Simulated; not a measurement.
# LuAg3: the cost of one run

Program: an electronic-structure code. Level of theory: DFT PBE, scalar-relativistic, plane waves, PAW. These are calculated values, not measurements.

### 1 Starting point

The structure is cubic, space group Fm-3m (No. 225). Conventional cell: a = 6.763 Å, b = 6.763 Å, c = 6.763 Å, α = 90.00°, β = 90.00°, γ = 90.00°. Around Lu (site symmetry m-3m) lie 8 Ag at 2.93 Å. Ag (site symmetry -43m) is surrounded by 4 Lu at 2.93 Å and 4 Ag at 2.93 Å. Ag (site symmetry m-3m) has 8 Ag at 2.93 Å as nearest neighbours.

Coordinates:

```cif
data_structure
_symmetry_space_group_name_H-M 'Fm-3m'
_symmetry_Int_Tables_number 225
_cell_length_a 6.7632
_cell_length_b 6.7632
_cell_length_c 6.7632
_cell_angle_alpha 90.000
_cell_angle_beta 90.000
_cell_angle_gamma 90.000
_cell_volume 309.35
loop_
_atom_site_label
_atom_site_type_symbol
_atom_site_symmetry_multiplicity
_atom_site_Wyckoff_symbol
_atom_site_fract_x
_atom_site_fract_y
_atom_site_fract_z
_atom_site_occupancy
Lu1 Lu 4 a 0.00000 0.00000 0.00000 1
Ag1 Ag 8 c 0.25000 0.75000 0.75000 1
Ag2 Ag 4 b 0.50000 0.00000 0.00000 1
```

The structure comes from the Materials Project (structure only).

### 2 Ground state at the listed geometry

input.yaml reads:

```yaml
crystal:
  lattice:
    - [0.0, 3.38159123, 3.38159123]
    - [3.38159123, 0.0, 3.38159123]
    - [3.38159123, 3.38159123, 0.0]
  atoms:
    - { symbol: Lu, position: [0.0, 0.0, 0.0] }
    - { symbol: Ag, position: [0.25, 0.25, 0.25] }
    - { symbol: Ag, position: [0.75, 0.75, 0.75] }
    - { symbol: Ag, position: [0.5, 0.5, 0.5] }
basis:
  ecutwfc: 420
  fft_grid_basis: typed
kpoints:
  mp_grid: { grid: [10, 10, 10] }
hamiltonian:
  xc: pbe
  pseudopotentials: { kind: paw }
scf:
  occupations: { method: gaussian, width: 0.05 }
output:
  forces: true
  stress: true
  eigenvalues: true
  bader: true
  write_density: true
  volumetric_format: npy
  elf: true
```

The run is started by

```sh
$ dft run input.yaml --threads 1 --pin off --max-ram 2560MiB --backend cpu --events-out ev --progress --plain --runs-dir out
```

**Question.** How long does this run take on 1 thread of Arm Neoverse V1, shared host, and how much memory does it need?

About 33 s, with a peak of 0.43 GiB.
